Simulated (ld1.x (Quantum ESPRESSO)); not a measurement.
# A PAW potential for tantalum, from input to tests

Do these settings give a usable potential? It is generated, then checked for transferability, scattering, ghosts and hardness.

Method: ld1.x (Quantum ESPRESSO) 7.5, PBE, scalar-relativistic.

## (1) The atom and the settings

Typed settings, in words:

```json
{
 "element": "tantalum (Ta, Z = 73)",
 "type": "PAW",
 "frozen core": "[Kr] 4d10 4f14 5s2",
 "valence charge": "11",
 "reference configuration": "5p6 5d3 6s1.75 6p0.25",
 "partial waves": "6s (bound): rcut 2.35, rcutus 3.10 bohr; 6s channel at 0.5 Ry: rcut 2.35, rcutus 3.10 bohr; 5p (bound): rcut 2.10, rcutus 2.55 bohr; 6p (bound): rcut 2.10, rcutus 2.55 bohr; 5d (bound): rcut 2.35, rcutus 3.15 bohr; 5d channel at 1.8 Ry: rcut 2.35, rcutus 3.15 bohr; 5f channel at 0.05 Ry: rc 2.65 bohr",
 "local potential": "the f channel",
 "core correction": "Bessel-smoothed model core, default radius (core density twice the valence density)",
 "augmentation charge": "PSQ, radius 2.25 bohr"
}
```

The nodes and maxima of the atom's own shells, from an earlier all-electron run, set the scale for the radii.

All-electron outer shells of the reference configuration (PBE, scalar-relativistic, ld1.x):

```csv
shell,level (eV),outermost node (bohr),outermost maximum (bohr)
5s,-73.40,0.54,0.98
5p,-39.80,0.58,1.13
4f,-25.10,–,0.44
6s,-5.70,1.32,2.74
5d,-3.93,0.65,1.58
6p,-1.59,1.59,3.85
```

## (2) Generating the potential

Contents of Ta.in:

```
 &input
   title='Ta', zed=73., rel=1, dft='PBE', iswitch=3,
   config='[Xe] 4f14 5d3 5f-2 6s1.75 6p0.25',
   nld=4, rlderiv=3.40, eminld=-5.0, emaxld=5.0, deld=0.02
 /
 &inputp
   pseudotype=3, lpaw=.true., tm=.true., lloc=3,
   nlcc=.true., new_core_ps=.true.,
   which_augfun='PSQ', rmatch_augfun=2.25,
   file_pseudopw='Ta.UPF', file_wfcaegen='ae.wfc', file_wfcncgen='nc.wfc', file_beta='beta', file_chi='chi', file_wfcusgen='us.wfc'
 /
7
6S  1  0   1.75   0.00  2.35  3.10  0.0
6S  1  0   0.00   0.50  2.35  3.10  0.0
5P  2  1   6.00   0.00  2.10  2.55  0.0
6P  3  1   0.25   0.00  2.10  2.55  0.0
5D  3  2   3.00   0.00  2.35  3.15  0.0
5D  3  2   0.00   1.80  2.35  3.15  0.0
5F  4  3  -2.00   0.05  2.65  2.65  0.0
 &test
   configts(1)='5p6 5d3 6s1.75 6p0.25'
 /
```

Run with:

```
$ ld1.x < Ta.in > Ta.out
```

The output, Ta.out (without the banner and most projector matrices):

```text
     Program LD1 v.7.5
     --------------------------- All-electron run ----------------------------

     Ta
     scalar relativistic calculation

     atomic number is 73.00
     dft =PBE   lsd =0 sic =0 latt =0  beta=0.20 tr2=1.0E-14
     Exchange-correlation= PBE
                           (   1   4   3   4   0   0   0)
     mesh =1273 r(mesh) = 100.43799 a.u. xmin = -7.00 dx = 0.01250
     1 Ry =  13.60569312 eV, c = 137.03599908

     n l     nl                  e(Ry)          e(Ha)          e(eV)
     1 0     1S 1( 2.00)     -4951.7900     -2475.8950    -67372.5351
     2 0     2S 1( 2.00)      -850.7842      -425.3921    -11575.5086
     2 1     2P 1( 6.00)      -745.5058      -372.7529    -10143.1226
     3 0     3S 1( 2.00)      -194.9231       -97.4616     -2652.0643
     3 1     3P 1( 6.00)      -163.6155       -81.8078     -2226.1025
     4 0     4S 1( 2.00)       -39.7651       -19.8826      -541.0321
     4 1     4P 1( 6.00)       -29.4972       -14.7486      -401.3300
     3 2     3D 1(10.00)      -127.1100       -63.5550     -1729.4200
     5 0     5S 1( 2.00)        -5.3948        -2.6974       -73.3998
     5 1     5P 1( 6.00)        -2.9250        -1.4625       -39.7971
     4 2     4D 1(10.00)       -16.3601        -8.1800      -222.5902
     4 3     4F 1(14.00)        -1.8449        -0.9224       -25.1008
     5 2     5D 1( 3.00)        -0.2891        -0.1446        -3.9337
     6 0     6S 1( 1.75)        -0.4191        -0.2096        -5.7022
     6 1     6P 1( 0.25)        -0.1168        -0.0584        -1.5893

     final scf error:  6.7E-15 reached in  25 iterations

     Etot =  -31209.052673 Ry,  -15604.526336 Ha, -424620.793323 eV

     Ekin =   34296.215679 Ry,   17148.107839 Ha,  466623.785806 eV
     Encl =  -77081.690352 Ry,  -38540.845176 Ha,-1048749.824335 eV
     Eh   =   12206.572544 Ry,    6103.286272 Ha,  166078.880117 eV
     Exc  =    -630.150543 Ry,    -315.075272 Ha,   -8573.634911 eV

     normalization and overlap integrals

     s(1S/1S) =  1.000000  <r> =   0.0187  <r2> =    0.0005  r(max) =   0.0116
     s(2S/2S) =  1.000000  <r> =   0.0789  <r2> =    0.0074  r(max) =   0.0670
     s(2P/2P) =  1.000000  <r> =   0.0706  <r2> =    0.0061  r(max) =   0.0549
     s(3S/3S) =  1.000000  <r> =   0.2048  <r2> =    0.0479  r(max) =   0.1891
     s(3P/3P) =  1.000000  <r> =   0.2049  <r2> =    0.0487  r(max) =   0.1868
     s(4S/4S) =  1.000000  <r> =   0.4587  <r2> =    0.2376  r(max) =   0.4262
     s(4P/4P) =  1.000000  <r> =   0.4877  <r2> =    0.2706  r(max) =   0.4480
     s(3D/3D) =  1.000000  <r> =   0.1856  <r2> =    0.0404  r(max) =   0.1529
     s(5S/5S) =  1.000000  <r> =   1.1001  <r2> =    1.3610  r(max) =   0.9847
     s(5P/5P) =  1.000000  <r> =   1.2938  <r2> =    1.9020  r(max) =   1.1298
     s(4D/4D) =  1.000000  <r> =   0.5231  <r2> =    0.3173  r(max) =   0.4593
     s(4F/4F) =  1.000000  <r> =   0.6394  <r2> =    0.5210  r(max) =   0.4424
     s(5D/5D) =  1.000000  <r> =   2.2372  <r2> =    6.1861  r(max) =   1.5833
     s(6S/6S) =  1.000000  <r> =   3.2806  <r2> =   12.2871  r(max) =   2.7443
     s(6P/6P) =  1.000000  <r> =   4.9235  <r2> =   28.4503  r(max) =   3.8460

     ------------------------ End of All-electron run ------------------------

     --------------------- Generating PAW atomic setup --------------------

      Generating local pot.: lloc=3, matching radius rcloc =   2.6500

      Computing core charge for nlcc:

       r > 0.96 : true rho core
      Core charge pseudized with two Bessel functions
      Integrated core pseudo-charge :  23.11
      Wfc-us  6S rcutus= 3.110  Estimated cut-off energy=     4.80 Ry
      Wfc-us  6S rcutus= 3.110  Estimated cut-off energy=     6.92 Ry
      Wfc-us  5P rcutus= 2.546  Estimated cut-off energy=    13.69 Ry
      Wfc-us  6P rcutus= 2.546  Estimated cut-off energy=    25.67 Ry
      Wfc-us  5D rcutus= 3.188  Estimated cut-off energy=    11.54 Ry
      Wfc-us  5D rcutus= 3.188  Estimated cut-off energy=    11.04 Ry

     Required augmentation: PSQ   radius:    2.250000

     Q pseudized with Bessel functions
     Expected ecutrho=      77.1191 due to l1=  2   l2=  2

     Estimated PAW energy = -690.723989 Ryd

     The PAW screened D coefficients
     1.39885     1.32375     0.00000     0.00000     0.00000     0.00000
     1.32375     1.26593     0.00000     0.00000     0.00000     0.00000
     0.00000     0.00000    -1.80445     0.76855     0.00000     0.00000
     0.00000     0.00000     0.76855     0.37907     0.00000     0.00000
     0.00000     0.00000     0.00000     0.00000    -0.28309     0.04671
     0.00000     0.00000     0.00000     0.00000     0.04671     0.28393

     The PAW descreened D coefficients (US)
     0.55597     0.47701     0.00000     0.00000     0.00000     0.00000
     0.47701     0.41246     0.00000     0.00000     0.00000     0.00000
     0.00000     0.00000     2.58188    -0.52659     0.00000     0.00000
     0.00000     0.00000    -0.52659    -2.62470     0.00000     0.00000
     0.00000     0.00000     0.00000     0.00000     1.68494     1.46552
     0.00000     0.00000     0.00000     0.00000     1.46552     1.19236

     ------------------- End of pseudopotential generation -------------------

     [... the all-electron block is printed once more ...]


     Computing logarithmic derivative in   3.41545
     Computing logarithmic derivative in   3.41545
     Computing the partial wave expansion
     R is outside the sphere for l=    0 j= 0.00
     R is outside the sphere for l=    0 j= 0.00
     R is outside the sphere for l=    1 j= 0.00
     R is outside the sphere for l=    1 j= 0.00
     R is outside the sphere for l=    2 j= 0.00
     R is outside the sphere for l=    2 j= 0.00
       no projector for channel:   3

     ---------------------- Testing the pseudopotential ----------------------

     Ta
     scalar relativistic calculation

     atomic number is 73.00   valence charge is 11.00
     dft = SLA  PW   PBX  PBC   lsd =0 sic =0 latt =0  beta=0.20 tr2=1.0E-14
     mesh =1273 r(mesh) = 100.43799 xmin = -7.00 dx = 0.01250

     n l     nl             e AE (Ry)        e PS (Ry)    De AE-PS (Ry)
     2 1     5P   1( 6.00)       -2.92504       -2.92504       -0.00000
     3 2     5D   1( 3.00)       -0.28912       -0.28912       -0.00000
     1 0     6S   1( 1.75)       -0.41911       -0.41911        0.00000
     3 1     6P   1( 0.25)       -0.11681       -0.11681       -0.00000

     eps = 3.7E-16  iter =  6

     Etot =  -31209.052673 Ry,  -15604.526336 Ha, -424620.793323 eV
     Etotps =  -690.723988 Ry,    -345.361994 Ha,   -9397.778608 eV

     Ekin =     163.040772 Ry,      81.520386 Ha,    2218.282716 eV
     Encl =    -283.201615 Ry,    -141.600807 Ha,   -3853.154264 eV
     Ehrt =      59.587392 Ry,      29.793696 Ha,     810.727763 eV
     Ecxc =    -630.150537 Ry,    -315.075268 Ha,   -8573.634823 eV
     (Ecc =     -66.822201 Ry,     -33.411100 Ha,    -909.162358 eV)

     ---------------------- End of pseudopotential test ----------------------
```

It took 1.2 s on 1 thread of Neoverse-V2, shared host. This counts the later configuration tests of the new file too.

All-electron and pseudo partial waves u(r) = r·R(r), from the program's wave files:

| r (bohr) | 6s AE | 6s PS | 5d AE | 5d PS |
| --- | --- | --- | --- | --- |
| 0.158 | -0.1243 | 0.0592 | 0.1523 | 0.0009 |
| 0.315 | 0.1586 | 0.1174 | -0.2407 | 0.0071 |
| 0.473 | 0.0855 | 0.1750 | -0.2611 | 0.0230 |
| 0.630 | -0.1486 | 0.2307 | -0.0321 | 0.0517 |
| 0.788 | -0.2805 | 0.2846 | 0.2257 | 0.0945 |
| 0.945 | -0.2789 | 0.3357 | 0.4297 | 0.1500 |
| 1.102 | -0.1890 | 0.3838 | 0.5693 | 0.2156 |
| 1.260 | -0.0558 | 0.4288 | 0.6535 | 0.2874 |
| 1.418 | 0.0872 | 0.4700 | 0.6953 | 0.3596 |
| 1.575 | 0.2202 | 0.5069 | 0.7070 | 0.4260 |
| 1.732 | 0.3353 | 0.5393 | 0.6990 | 0.4821 |
| 1.890 | 0.4296 | 0.5673 | 0.6781 | 0.5244 |
| 2.047 | 0.5022 | 0.5901 | 0.6496 | 0.5501 |
| 2.205 | 0.5559 | 0.6080 | 0.6167 | 0.5594 |
| 2.362 | 0.5924 | 0.6205 | 0.5821 | 0.5535 |
| 2.520 | 0.6146 | 0.6278 | 0.5466 | 0.5352 |
| 2.678 | 0.6247 | 0.6297 | 0.5115 | 0.5084 |
| 2.835 | 0.6249 | 0.6261 | 0.4776 | 0.4772 |
| 2.992 | 0.6172 | 0.6173 | 0.4448 | 0.4449 |
| 3.150 | 0.6032 | 0.6032 | 0.4133 | 0.4133 |
| 3.308 | 0.5842 | 0.5842 | 0.3833 | 0.3833 |
| 3.465 | 0.5618 | 0.5618 | 0.3551 | 0.3551 |
| 3.622 | 0.5368 | 0.5368 | 0.3286 | 0.3286 |
| 3.780 | 0.5100 | 0.5100 | 0.3035 | 0.3035 |
| 3.938 | 0.4821 | 0.4821 | 0.2800 | 0.2800 |
| 4.095 | 0.4541 | 0.4541 | 0.2583 | 0.2583 |

## (3) Configuration tests

Contents of Ta.test.in:

```
 &input
   title='Ta', zed=73., rel=1, dft='PBE', iswitch=2,
   config='[Xe] 4f14 5d3 5f-2 6s1.75 6p0.25'
 /
 &test
   file_pseudo='Ta.UPF', nconf=8,
   configts(1)='5p6 5d3 6s1.75 6p0.25',
   configts(2)='5p6 5d3 6s2 6p0',
   configts(3)='5p6 5d3 6s1 6p0',
   configts(4)='5p6 5d3 6s0 6p0',
   configts(5)='5p6 5d2 6s2 6p0',
   configts(6)='5p6 5d3 6s1.5 6p0',
   configts(7)='5p6 5d3 6s0 6p1',
   configts(8)='5p6 5d3.5 6s1.5 6p0'
 /
```

Run with:

```
$ ld1.x < Ta.test.in > Ta.test.out
```

Ta.test.out, the pseudopotential blocks (excerpt; [...] marks lines left out):

```text
     ---------------------- Testing the pseudopotential ----------------------

     Ta
     scalar relativistic calculation

     atomic number is 73.00   valence charge is 11.00
     dft =SLA  PW   PBX  PBC   lsd =0 sic =0 latt =0  beta=0.20 tr2=1.0E-14
     mesh =1273 r(mesh) = 100.43799 xmin = -7.00 dx = 0.01250

     n l     nl             e AE (Ry)        e PS (Ry)    De AE-PS (Ry)
     2 1     5P   1( 6.00)       -2.92504       -2.92504       -0.00000
     3 2     5D   1( 3.00)       -0.28912       -0.28912       -0.00000
     1 0     6S   1( 1.75)       -0.41911       -0.41911        0.00000
     3 1     6P   1( 0.25)       -0.11681       -0.11681       -0.00000

     eps = 3.7E-16  iter =  6

     Etot =  -31209.052673 Ry,  -15604.526336 Ha, -424620.793323 eV
     Etotps =  -690.723988 Ry,    -345.361994 Ha,   -9397.778608 eV

     Ekin =     163.040772 Ry,      81.520386 Ha,    2218.282716 eV
     Encl =    -283.201615 Ry,    -141.600807 Ha,   -3853.154265 eV
     Ehrt =      59.587392 Ry,      29.793696 Ha,     810.727763 eV
     Ecxc =    -630.150537 Ry,    -315.075268 Ha,   -8573.634823 eV
     (Ecc =     -66.822201 Ry,     -33.411100 Ha,    -909.162358 eV)

     ---------------------- End of pseudopotential test ----------------------

     ---------------------- Testing the pseudopotential ----------------------

     Ta
     [...]
     n l     nl             e AE (Ry)        e PS (Ry)    De AE-PS (Ry)
     2 1     5P   1( 6.00)       -2.89574       -2.89242       -0.00332
     3 2     5D   1( 3.00)       -0.26390       -0.26344       -0.00046
     1 0     6S   1( 2.00)       -0.40000       -0.40022        0.00023
     3 1     6P   1( 0.00)       -0.10225       -0.10270        0.00045

     eps = 9.4E-15  iter = 19

     Etot =  -31209.127623 Ry,  -15604.563811 Ha, -424621.813070 eV
     Etotps =  -690.798938 Ry,    -345.399469 Ha,   -9398.798362 eV
     dEtot_ae =      -0.074950 Ry
     dEtot_ps =      -0.074951 Ry,   Delta E=       0.000001 Ry

     [...]
     ---------------------- End of pseudopotential test ----------------------
```

6 tests gave no usable energy difference (5p6 5d3 6s1 6p0; 5p6 5d3 6s0 6p0; 5p6 5d2 6s2 6p0; 5p6 5d3 6s1.5 6p0; others); the test run stopped with "negative rho".

The tests as a table, with energies relative to 5p6 5d3 6s1.75 6p0.25.

| valence configuration | charge | ΔE all-electron (eV) | error AE − PS (meV) |
| --- | --- | --- | --- |
| 5p6 5d3 6s2 6p0 | 0 | -1.020 | 0.0 |

## (4) Logarithmic derivatives

Taken from the files of the generation run. The phase is arctan(r·u′/u) with u = r·R, unwrapped, with energies in Ry. A pole is an energy at which the radial function vanishes at the test radius. The pseudo phase is shifted by a multiple of π to meet the all-electron one at the reference energy. Levels narrower than the energy grid can be missing from the poles. Left out: p, where the overlap operator is not positive , so their phases aren't trusted. The last column is the largest difference on the grid between −1 and +1 Ry.

| channel | radius (bohr) | reference (Ry) | poles AE | poles PS | window around the reference with phases within 0.05 rad (Ry) | largest difference near zero (rad) |
| --- | --- | --- | --- | --- | --- | --- |
| s | 3.42 | -0.42 | 0.50 | -1.59, 0.50 | -1.6 to 2.6 | 0.000 |
| d | 3.42 | -0.29 | -0.06, 3.41 | -0.06, 3.33 | below 4.5 | 0.007 |
| f | 3.42 | 0.05 | -1.85, 2.36 | 2.29 | -1.8 to 3.1 | 0.018 |

Phases (rad) along the scan:

| E (Ry) | f AE | f PS | d AE | d PS |
| --- | --- | --- | --- | --- |
| -5.00 | 1.446 | -1.695 | 1.439 | 1.438 |
| -4.48 | 1.440 | -1.702 | 1.431 | 1.431 |
| -3.96 | 1.433 | -1.709 | 1.422 | 1.421 |
| -3.44 | 1.424 | -1.718 | 1.411 | 1.410 |
| -2.92 | 1.413 | -1.728 | 1.396 | 1.395 |
| -2.40 | 1.400 | -1.741 | 1.377 | 1.376 |
| -1.88 | 1.377 | -1.758 | 1.349 | 1.347 |
| -1.36 | -1.780 | -1.781 | 1.300 | 1.299 |
| -0.84 | -1.814 | -1.815 | 1.178 | 1.175 |
| -0.32 | -1.869 | -1.869 | -0.815 | -0.815 |
| 0.20 | -1.980 | -1.980 | -1.731 | -1.733 |
| 0.72 | -2.328 | -2.332 | -1.956 | -1.960 |
| 1.24 | -3.854 | -3.882 | -2.618 | -2.627 |
| 1.76 | -4.518 | -4.534 | -4.146 | -4.146 |
| 2.28 | -4.694 | -4.711 | -4.512 | -4.514 |
| 2.80 | -4.803 | -4.830 | -4.635 | -4.639 |
| 3.32 | -4.940 | -5.015 | -4.703 | -4.712 |
| 3.84 | -5.390 | -6.001 | -4.755 | -4.773 |
| 4.36 | -7.263 | -7.486 | -4.809 | -4.848 |
| 4.88 | -7.654 | -7.703 | -4.883 | -4.998 |

## (5) Plane-wave convergence, by spherical Bessel functions

This step uses the generator's waves and projectors in a separate script. Basis: spherical Bessel functions vanishing at 20 bohr, q² up to the cutoff; potential fixed at the reference.

No cutoffs are read. The overlap operator is not positive in p (lowest eigenvalue -0.447), so the test is not defined there. Ghost test: ghost state, bound below the all-electron valence or empty levels of the same l: s at -21.5 eV (p not tested).

## (6) What came out

| quantity | value |
| --- | --- |
| cutoffs | not determined |
| bound ghosts | s at -21.51 eV |
| largest test error (AE − PS) | 0.0 meV, for 5p6 5d3 6s2 6p0 (6 tests unsolved) |
| largest phase difference near zero energy, channels read | 0.018 rad |
| lowest eigenvalue of the overlap (Bessel basis) | -0.447 (p) |
| density cutoff estimated by the generator | 77 Ry |

A bound ghost (s) makes it unfit for use: electrons can fall into a state that the atom doesn't have. The overlap operator is not positive definite in p, so a plane-wave run would break down once the basis is large enough. The worst unpolarised test, 5p6 5d3 6s2 6p0, is off by 0.0 meV on 1.0 eV; by total energies transferability rates as very good where solved. Atomic tests can pass in spite of a ghost, since they solve only for the levels asked. The test run broke off, so the later configurations were never tried; the verdict rests on few tests. No cutoffs are read. Near zero energy the phases of the channels with partial waves that could be evaluated agree within 0.018 rad. The pseudo curves have a pole with no partner nearby in the atom's: s at -1.59 Ry. Note that the frozen 4f shell (-25 eV) lies no deeper than the valence 5p shell (-40 eV).
